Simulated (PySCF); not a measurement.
# C3H8GeO: core binding energies at several levels of theory

How much do the core binding energies of C3H8GeO (`C=[CH][GeH2][O]C`) depend on the level of theory, and what does each level cost?

Computed with PySCF 2.14.0, with density-fitted response routines of our own, on a single molecule in the gas phase. Atoms count from 0, in the outputs and in this text.

### Step 1. The starting structure

13 atoms, charge 0, multiplicity 1; geometry from: GFN2-xTB. The atoms were then displaced at random by about 0.01 Å, so the start is not that level's minimum.

Bonds of the start (Å): C0–C1 1.32, C1–Ge2 1.97, Ge2–O3 1.72, O3–C4 1.42, C0–H5 1.08, C0–H6 1.08, C1–H7 1.08, Ge2–H8 1.49, Ge2–H9 1.50, C4–H10 1.10, C4–H11 1.08, C4–H12 1.11.

### Step 2. Geometry optimisation at PBE0-D3(BJ)/def2-SVP

The job: settings as JSON, then the geometry in Å.

```
{"job": {"xc": "PBE0", "basis": "def2-SVP", "d3": "d3bj", "grid": 1, "shake": 0.01, "kind": "geom"}, "charge": 0, "multiplicity": 1}
C      2.152370     0.985090    -0.177600
C      1.403570     0.128240     0.491280
Ge     0.200350    -1.188630    -0.345700
O     -1.386580    -0.982030     0.274770
C     -2.172610     0.198670     0.213340
H      2.758280     1.746620     0.300530
H      2.140070     1.024600    -1.260720
H      1.449810     0.146170     1.572230
H      0.222630    -1.020440    -1.826580
H      0.420200    -2.611790     0.090370
H     -1.642300     1.044020     0.680670
H     -2.421980     0.469260    -0.798530
H     -3.117990     0.043340     0.775600
```

Launch:

```console
$ OMP_NUM_THREADS=1 python probes_run.py task.json out
```

This one command runs all jobs of the session in turn.

Standard output:

```text
step   0  E = -2270.43568090  max force = 0.049042
step   1  E = -2270.44226789  max force = 0.015762
step   2  E = -2270.44302843  max force = 0.006324
step   3  E = -2270.44315382  max force = 0.001337
step   4  E = -2270.44319708  max force = 0.001226
step   5  E = -2270.44321626  max force = 0.000326
step   6  E = -2270.44323451  max force = 0.000626
step   7  E = -2270.44324949  max force = 0.000363
optimisation converged
```

Run time: 50 s. Hardware: 1 thread of Arm Neoverse V2, shared host; peak memory 0.54 GiB.

The steps of the relaxation:

```csv
step,energy from step 0 (eV),largest force component (eV/Å)
0,0.0000,2.5218
1,-0.1792,0.8105
2,-0.1999,0.3252
3,-0.2033,0.0688
4,-0.2045,0.0630
5,-0.2050,0.0168
6,-0.2055,0.0322
7,-0.2060,0.0187
```

Close pairs (by a distance rule), those that changed most:

```
  bond  before (Å)  after (Å)  change (Å)
Ge2–O3       1.716      1.786      +0.070
Ge2–H8       1.491      1.547      +0.056
C1–Ge2       1.970      1.937      -0.033
C4–H11       1.077      1.108      +0.031
Ge2–H9       1.505      1.534      +0.030
 O3–C4       1.420      1.398      -0.022
 C0–C1       1.320      1.337      +0.017
 C1–H7       1.082      1.097      +0.015
```

The final coordinates are the input of the step that follows.

```csv
at the end point,value
point group (found at 0.08 Å tolerance),C1
"rotational constants (GHz, main isotopes)","4.934, 2.277, 1.735"
dipole moment (D),1.78
```

### Step 3. Core holes by ΔSCF: SCAN, X2C

The job: settings as JSON, then the geometry in Å.

```
{"job": {"kind": "xps"}, "charge": 0, "multiplicity": 1}
C      2.051997     0.982841    -0.185716
C      1.408163     0.058465     0.533629
Ge     0.185640    -1.213046    -0.267168
O     -1.459257    -0.975612     0.387786
C     -2.121254     0.238861     0.187986
H      2.746034     1.699300     0.268750
H      1.918006     1.066951    -1.270644
H      1.574063     0.017537     1.617282
H      0.169749    -0.968823    -1.794342
H      0.508819    -2.668294     0.095970
H     -1.556235     1.106484     0.581110
H     -2.333313     0.436059    -0.881581
H     -3.087456     0.202083     0.716840
```

With the program's defaults for keys left out, this is: delta-SCF UKS SCAN, pcX-2 on the ionised atom, pcseg-1 elsewhere, spin-free X2C.

Standard output:

```text
ground state, core basis on atom 0 (C), 154 functions
  cycle   1  E = -2288.15342550  |g| = 7.05e-01
  cycle   2  E = -2287.78510670  |g| = 1.48e+00
  cycle   3  E = -2288.25136602  |g| = 2.17e-01
  cycle   4  E = -2288.26205837  |g| = 6.69e-02
  cycle   5  E = -2288.26323748  |g| = 1.17e-02
  cycle   6  E = -2288.26327852  |g| = 3.58e-03
  cycle   7  E = -2288.26328057  |g| = 2.67e-03
  cycle   8  E = -2288.26328228  |g| = 3.97e-04
  E(ground) = -2288.40426334 Eh
hole in C 1s of atom 0
  cycle   1  E = -2277.00001378  |g| = 1.50e+00
  cycle   2  E = -2274.78544028  |g| = 2.26e+00
  cycle   3  E = -2277.02301812  |g| = 1.06e+00
  cycle   4  E = -2277.51789736  |g| = 3.66e-01
  cycle   5  E = -2277.56730774  |g| = 1.79e-01
  cycle   6  E = -2277.58049685  |g| = 4.84e-02
  cycle   7  E = -2277.58178594  |g| = 2.01e-02
  cycle   8  E = -2277.58197994  |g| = 9.11e-03
  cycle   9  E = -2277.58203723  |g| = 4.07e-03
  cycle  10  E = -2277.58206048  |g| = 2.07e-03
  cycle  11  E = -2277.58206885  |g| = 1.18e-03
  cycle  12  E = -2277.58207077  |g| = 3.94e-04
  E(ion) = -2277.72196287 Eh   <S^2> = 0.7978   hole on atom = 1.000   binding energy = 290.680 eV
ground state, core basis on atom 1 (C), 154 functions
  cycle   1  E = -2288.26431723  |g| = 6.30e-02
  cycle   2  E = -2288.26333115  |g| = 6.79e-02
  cycle   3  E = -2288.26417024  |g| = 3.85e-02
  cycle   4  E = -2288.26457744  |g| = 3.52e-03
  cycle   5  E = -2288.26458078  |g| = 7.30e-04
  cycle   6  E = -2288.26458117  |g| = 3.37e-04
  E(ground) = -2288.40573293 Eh
hole in C 1s of atom 1
  cycle   1  E = -2277.00766373  |g| = 1.51e+00
  cycle   2  E = -2274.32259994  |g| = 2.41e+00
  cycle   3  E = -2277.04308430  |g| = 1.05e+00
  cycle   4  E = -2277.53349428  |g| = 3.68e-01
  cycle   5  E = -2277.58352139  |g| = 1.66e-01
  cycle   6  E = -2277.59503072  |g| = 3.65e-02
  cycle   7  E = -2277.59569211  |g| = 1.45e-02
  cycle   8  E = -2277.59584023  |g| = 6.92e-03
  cycle   9  E = -2277.59588314  |g| = 4.54e-03
  cycle  10  E = -2277.59591909  |g| = 2.83e-03
  cycle  11  E = -2277.59593897  |g| = 1.32e-03
  cycle  12  E = -2277.59594573  |g| = 6.68e-04
  cycle  13  E = -2277.59594549  |g| = 2.67e-04
  E(ion) = -2277.73575763 Eh   <S^2> = 0.8086   hole on atom = 1.000   binding energy = 290.345 eV
ground state, core basis on atom 3 (O), 154 functions
  cycle   1  E = -2288.29389779  |g| = 9.96e-02
  cycle   2  E = -2288.29267417  |g| = 9.00e-02
  cycle   3  E = -2288.29338738  |g| = 6.70e-02
  cycle   4  E = -2288.29426431  |g| = 4.09e-03
  cycle   5  E = -2288.29426175  |g| = 1.46e-03
  cycle   6  E = -2288.29426803  |g| = 4.64e-04
  E(ground) = -2288.43320165 Eh
hole in O 1s of atom 3
  cycle   1  E = -2267.70711989  |g| = 2.23e+00
  cycle   2  E = -2266.93916439  |g| = 2.35e+00
  cycle   3  E = -2268.42994243  |g| = 5.22e-01
  cycle   4  E = -2268.47534755  |g| = 3.32e-01
  cycle   5  E = -2268.54090046  |g| = 1.09e-01
  cycle   6  E = -2268.54630341  |g| = 5.39e-02
  cycle   7  E = -2268.54784580  |g| = 7.64e-03
  cycle   8  E = -2268.54787716  |g| = 3.08e-03
  cycle   9  E = -2268.54788401  |g| = 7.14e-04
  cycle  10  E = -2268.54788487  |g| = 2.75e-04
  E(ion) = -2268.68784144 Eh   <S^2> = 0.7632   hole on atom = 1.000   binding energy = 537.299 eV
ground state, core basis on atom 4 (C), 154 functions
  cycle   1  E = -2288.26257859  |g| = 9.62e-02
  cycle   2  E = -2288.25853064  |g| = 1.64e-01
  cycle   3  E = -2288.26362681  |g| = 2.18e-02
  cycle   4  E = -2288.26371914  |g| = 3.90e-03
  cycle   5  E = -2288.26372319  |g| = 1.07e-03
  cycle   6  E = -2288.26372375  |g| = 7.67e-05
  E(ground) = -2288.40397931 Eh
hole in C 1s of atom 4
  cycle   1  E = -2276.98166442  |g| = 1.50e+00
  cycle   2  E = -2274.63215610  |g| = 2.42e+00
  cycle   3  E = -2276.96052099  |g| = 1.07e+00
  cycle   4  E = -2277.45107659  |g| = 4.70e-01
  cycle   5  E = -2277.52164597  |g| = 1.76e-01
  cycle   6  E = -2277.53168742  |g| = 6.36e-02
  cycle   7  E = -2277.53386871  |g| = 1.49e-02
  cycle   8  E = -2277.53392634  |g| = 1.18e-02
  cycle   9  E = -2277.53400407  |g| = 3.07e-03
  cycle  10  E = -2277.53401405  |g| = 1.29e-03
  cycle  11  E = -2277.53401480  |g| = 4.56e-04
  E(ion) = -2277.67382525 Eh   <S^2> = 0.7714   hole on atom = 1.000   binding energy = 291.982 eV
```

It took 27 s on 1 thread of Arm Neoverse V2, shared host; peak memory 0.51 GiB.

The holes in one table. −ε is the ground-state orbital energy:

| hole | stands for | environment | ΔSCF (eV) | −ε (eV) | ⟨S²⟩ |
| --- | --- | --- | --- | --- | --- |
| C1s on C0 | C0 | terminal =CH2 carbon | 290.68 | 274.1 | 0.798 |
| C1s on C1 | C1 | alkene CH | 290.34 | 274.0 | 0.809 |
| O1s on O3 | O3 | oxygen bonded to C, Ge | 537.30 | 516.2 | 0.763 |
| C1s on C4 | C4 | methyl carbon bonded to O | 291.98 | 274.7 | 0.771 |

### Step 4. X-ray photoelectron lines: B3LYP, X2C

The job, as its differences from that of step 3:

```diff
@@ -1,2 +1,2 @@
-{"job": {"kind": "xps"}, "charge": 0, "multiplicity": 1}
+{"job": {"kind": "xps", "xc": "B3LYP"}, "charge": 0, "multiplicity": 1}
 C      2.051997     0.982841    -0.185716
```

With the program's defaults for keys left out, this is: delta-SCF UKS B3LYP, pcX-2 on the ionised atom, pcseg-1 elsewhere, spin-free X2C.

Standard output:

```text
ground state, core basis on atom 0 (C), 154 functions
  cycle   1  E = -2288.34735421  |g| = 7.04e-01
  cycle   2  E = -2288.07800183  |g| = 1.35e+00
  cycle   3  E = -2288.44651987  |g| = 1.41e-01
  cycle   4  E = -2288.45061898  |g| = 5.52e-02
  cycle   5  E = -2288.45142215  |g| = 6.68e-03
  cycle   6  E = -2288.45142871  |g| = 2.98e-03
  cycle   7  E = -2288.45143162  |g| = 8.65e-04
  cycle   8  E = -2288.45143136  |g| = 1.41e-04
  E(ground) = -2288.45509460 Eh
hole in C 1s of atom 0
  cycle   1  E = -2277.19148883  |g| = 1.51e+00
  cycle   2  E = -2275.13376345  |g| = 2.21e+00
  cycle   3  E = -2277.28966172  |g| = 9.94e-01
  cycle   4  E = -2277.71518474  |g| = 3.14e-01
  cycle   5  E = -2277.75533778  |g| = 1.35e-01
  cycle   6  E = -2277.76280084  |g| = 3.15e-02
  cycle   7  E = -2277.76329815  |g| = 1.40e-02
  cycle   8  E = -2277.76339782  |g| = 4.05e-03
  cycle   9  E = -2277.76341220  |g| = 2.04e-03
  cycle  10  E = -2277.76341898  |g| = 1.14e-03
  cycle  11  E = -2277.76342280  |g| = 5.13e-04
  cycle  12  E = -2277.76342334  |g| = 1.11e-04
  E(ion) = -2277.76711684 Eh   <S^2> = 0.7727   hole on atom = 1.000   binding energy = 290.835 eV
ground state, core basis on atom 1 (C), 154 functions
  cycle   1  E = -2288.45236030  |g| = 4.30e-02
  cycle   2  E = -2288.45220880  |g| = 2.94e-02
  cycle   3  E = -2288.45225927  |g| = 2.56e-02
  cycle   4  E = -2288.45242875  |g| = 2.37e-03
  cycle   5  E = -2288.45242831  |g| = 2.03e-04
  E(ground) = -2288.45613341 Eh
hole in C 1s of atom 1
  cycle   1  E = -2277.19928385  |g| = 1.52e+00
  cycle   2  E = -2274.73695089  |g| = 2.34e+00
  cycle   3  E = -2277.32065910  |g| = 9.68e-01
  cycle   4  E = -2277.73150331  |g| = 3.21e-01
  cycle   5  E = -2277.77240950  |g| = 1.23e-01
  cycle   6  E = -2277.77853190  |g| = 2.98e-02
  cycle   7  E = -2277.77889287  |g| = 1.06e-02
  cycle   8  E = -2277.77897620  |g| = 3.40e-03
  cycle   9  E = -2277.77899371  |g| = 2.45e-03
  cycle  10  E = -2277.77900510  |g| = 1.03e-03
  cycle  11  E = -2277.77900978  |g| = 5.01e-04
  cycle  12  E = -2277.77900989  |g| = 8.19e-05
  E(ion) = -2277.78274607 Eh   <S^2> = 0.7763   hole on atom = 1.000   binding energy = 290.438 eV
ground state, core basis on atom 3 (O), 154 functions
  cycle   1  E = -2288.48082731  |g| = 6.96e-02
  cycle   2  E = -2288.48047495  |g| = 5.41e-02
  cycle   3  E = -2288.48073104  |g| = 3.98e-02
  cycle   4  E = -2288.48101717  |g| = 3.14e-03
  cycle   5  E = -2288.48101752  |g| = 6.07e-04
  cycle   6  E = -2288.48101863  |g| = 1.40e-04
  E(ground) = -2288.48499086 Eh
hole in O 1s of atom 3
  cycle   1  E = -2267.90897222  |g| = 2.24e+00
  cycle   2  E = -2267.41195104  |g| = 2.26e+00
  cycle   3  E = -2268.69685804  |g| = 3.63e-01
  cycle   4  E = -2268.72732943  |g| = 1.69e-01
  cycle   5  E = -2268.74242190  |g| = 5.26e-02
  cycle   6  E = -2268.74361568  |g| = 1.99e-02
  cycle   7  E = -2268.74382377  |g| = 2.92e-03
  cycle   8  E = -2268.74382937  |g| = 8.56e-04
  cycle   9  E = -2268.74383065  |g| = 3.16e-04
  E(ion) = -2268.74795392 Eh   <S^2> = 0.7575   hole on atom = 1.000   binding energy = 537.072 eV
ground state, core basis on atom 4 (C), 154 functions
  cycle   1  E = -2288.45090448  |g| = 6.64e-02
  cycle   2  E = -2288.44981131  |g| = 9.36e-02
  cycle   3  E = -2288.45135440  |g| = 1.62e-02
  cycle   4  E = -2288.45139565  |g| = 5.93e-03
  cycle   5  E = -2288.45140905  |g| = 4.18e-04
  E(ground) = -2288.45501873 Eh
hole in C 1s of atom 4
  cycle   1  E = -2277.17213387  |g| = 1.50e+00
  cycle   2  E = -2276.02831847  |g| = 2.07e+00
  cycle   3  E = -2277.63224396  |g| = 4.17e-01
  cycle   4  E = -2277.67726843  |g| = 3.15e-01
  cycle   5  E = -2277.71662806  |g| = 7.08e-02
  cycle   6  E = -2277.71832846  |g| = 2.20e-02
  cycle   7  E = -2277.71856637  |g| = 4.40e-03
  cycle   8  E = -2277.71858094  |g| = 1.82e-03
  cycle   9  E = -2277.71858262  |g| = 1.27e-03
  cycle  10  E = -2277.71858254  |g| = 6.35e-04
  cycle  11  E = -2277.71858332  |g| = 1.09e-04
  E(ion) = -2277.72228569 Eh   <S^2> = 0.7611   hole on atom = 1.000   binding energy = 292.053 eV
```

Wall time 38 s (1 thread of Arm Neoverse V2, shared host); peak memory 0.69 GiB.

Binding energies by hole, beside the orbital energy of the ground state; the difference holds orbital relaxation and, for a density functional, its self-interaction error:

| hole | stands for | environment | ΔSCF (eV) | −ε (eV) | ⟨S²⟩ |
| --- | --- | --- | --- | --- | --- |
| C1s on C0 | C0 | terminal =CH2 carbon | 290.83 | 277.5 | 0.773 |
| C1s on C1 | C1 | alkene CH | 290.44 | 277.3 | 0.776 |
| O1s on O3 | O3 | oxygen bonded to C, Ge | 537.07 | 520.4 | 0.757 |
| C1s on C4 | C4 | methyl carbon bonded to O | 292.05 | 278.0 | 0.761 |

### Step 5. X-ray photoelectron lines: PBE0, X2C

The job, as its differences from that of step 4:

```diff
@@ -1,2 +1,2 @@
-{"job": {"kind": "xps", "xc": "B3LYP"}, "charge": 0, "multiplicity": 1}
+{"job": {"kind": "xps", "xc": "PBE0"}, "charge": 0, "multiplicity": 1}
 C      2.051997     0.982841    -0.185716
```

Method: delta-SCF UKS PBE0, pcX-2 on the ionised atom, pcseg-1 elsewhere, spin-free X2C.

Standard output:

```text
ground state, core basis on atom 0 (C), 154 functions
  cycle   1  E = -2287.81093271  |g| = 6.36e-01
  cycle   2  E = -2287.64702483  |g| = 1.11e+00
  cycle   3  E = -2287.89315013  |g| = 1.06e-01
  cycle   4  E = -2287.89543498  |g| = 4.14e-02
  cycle   5  E = -2287.89589472  |g| = 4.77e-03
  cycle   6  E = -2287.89589916  |g| = 2.12e-03
  cycle   7  E = -2287.89590016  |g| = 5.87e-04
  cycle   8  E = -2287.89590018  |g| = 9.86e-05
  E(ground) = -2287.89887671 Eh
hole in C 1s of atom 0
  cycle   1  E = -2276.65631403  |g| = 1.51e+00
  cycle   2  E = -2274.76711247  |g| = 2.10e+00
  cycle   3  E = -2276.78174258  |g| = 9.61e-01
  cycle   4  E = -2277.18468962  |g| = 2.87e-01
  cycle   5  E = -2277.22088596  |g| = 1.26e-01
  cycle   6  E = -2277.22758477  |g| = 2.77e-02
  cycle   7  E = -2277.22797551  |g| = 1.31e-02
  cycle   8  E = -2277.22807588  |g| = 4.27e-03
  cycle   9  E = -2277.22810102  |g| = 2.47e-03
  cycle  10  E = -2277.22811805  |g| = 1.55e-03
  cycle  11  E = -2277.22812510  |g| = 6.69e-04
  cycle  12  E = -2277.22812556  |g| = 1.36e-04
  E(ion) = -2277.23113534 Eh   <S^2> = 0.7840   hole on atom = 1.000   binding energy = 290.284 eV
ground state, core basis on atom 1 (C), 154 functions
  cycle   1  E = -2287.89737467  |g| = 5.92e-02
  cycle   2  E = -2287.89721962  |g| = 3.02e-02
  cycle   3  E = -2287.89717347  |g| = 3.28e-02
  cycle   4  E = -2287.89745376  |g| = 8.00e-04
  cycle   5  E = -2287.89745529  |g| = 1.43e-04
  E(ground) = -2287.90046935 Eh
hole in C 1s of atom 1
  cycle   1  E = -2276.66285011  |g| = 1.52e+00
  cycle   2  E = -2274.43744794  |g| = 2.22e+00
  cycle   3  E = -2276.82173961  |g| = 9.24e-01
  cycle   4  E = -2277.20119145  |g| = 2.93e-01
  cycle   5  E = -2277.23694284  |g| = 1.13e-01
  cycle   6  E = -2277.24226745  |g| = 2.63e-02
  cycle   7  E = -2277.24257871  |g| = 1.03e-02
  cycle   8  E = -2277.24267765  |g| = 4.05e-03
  cycle   9  E = -2277.24271941  |g| = 3.14e-03
  cycle  10  E = -2277.24274584  |g| = 1.28e-03
  cycle  11  E = -2277.24275360  |g| = 5.60e-04
  cycle  12  E = -2277.24275375  |g| = 9.74e-05
  E(ion) = -2277.24579213 Eh   <S^2> = 0.7896   hole on atom = 1.000   binding energy = 289.929 eV
ground state, core basis on atom 3 (O), 154 functions
  cycle   1  E = -2287.92631855  |g| = 9.31e-02
  cycle   2  E = -2287.92600228  |g| = 5.31e-02
  cycle   3  E = -2287.92608316  |g| = 5.01e-02
  cycle   4  E = -2287.92655616  |g| = 4.06e-03
  cycle   5  E = -2287.92655919  |g| = 6.27e-04
  cycle   6  E = -2287.92656187  |g| = 1.10e-04
  E(ground) = -2287.92981083 Eh
hole in O 1s of atom 3
  cycle   1  E = -2267.36870977  |g| = 2.24e+00
  cycle   2  E = -2267.01829456  |g| = 2.14e+00
  cycle   3  E = -2268.16870782  |g| = 3.32e-01
  cycle   4  E = -2268.19688303  |g| = 1.32e-01
  cycle   5  E = -2268.20565604  |g| = 4.32e-02
  cycle   6  E = -2268.20648720  |g| = 1.45e-02
  cycle   7  E = -2268.20659810  |g| = 2.48e-03
  cycle   8  E = -2268.20660305  |g| = 8.01e-04
  cycle   9  E = -2268.20660175  |g| = 3.37e-04
  E(ion) = -2268.20999528 Eh   <S^2> = 0.7589   hole on atom = 1.000   binding energy = 536.604 eV
ground state, core basis on atom 4 (C), 154 functions
  cycle   1  E = -2287.89533749  |g| = 8.27e-02
  cycle   2  E = -2287.89412697  |g| = 1.01e-01
  cycle   3  E = -2287.89589947  |g| = 2.21e-02
  cycle   4  E = -2287.89599035  |g| = 4.66e-03
  cycle   5  E = -2287.89598992  |g| = 4.01e-04
  E(ground) = -2287.89893484 Eh
hole in C 1s of atom 4
  cycle   1  E = -2276.64030196  |g| = 1.51e+00
  cycle   2  E = -2276.02825096  |g| = 1.76e+00
  cycle   3  E = -2277.14782567  |g| = 2.90e-01
  cycle   4  E = -2277.18157903  |g| = 8.58e-02
  cycle   5  E = -2277.18482345  |g| = 4.02e-02
  cycle   6  E = -2277.18556421  |g| = 1.10e-02
  cycle   7  E = -2277.18561591  |g| = 3.42e-03
  cycle   8  E = -2277.18562509  |g| = 1.37e-03
  cycle   9  E = -2277.18562846  |g| = 4.67e-04
  E(ion) = -2277.18863514 Eh   <S^2> = 0.7645   hole on atom = 1.000   binding energy = 291.442 eV
```

Wall time 36 s (1 thread of Arm Neoverse V2, shared host); peak memory 0.63 GiB.

The holes in one table. −ε is the ground-state orbital energy:

```csv
hole,stands for,environment,ΔSCF (eV),−ε (eV),⟨S²⟩
C1s on C0,C0,terminal =CH2 carbon,290.28,278.9,0.784
C1s on C1,C1,alkene CH,289.93,278.7,0.790
O1s on O3,O3,"oxygen bonded to C, Ge",536.60,522.6,0.759
C1s on C4,C4,methyl carbon bonded to O,291.44,279.3,0.765
```

(Part 1 of 3 ends here.)
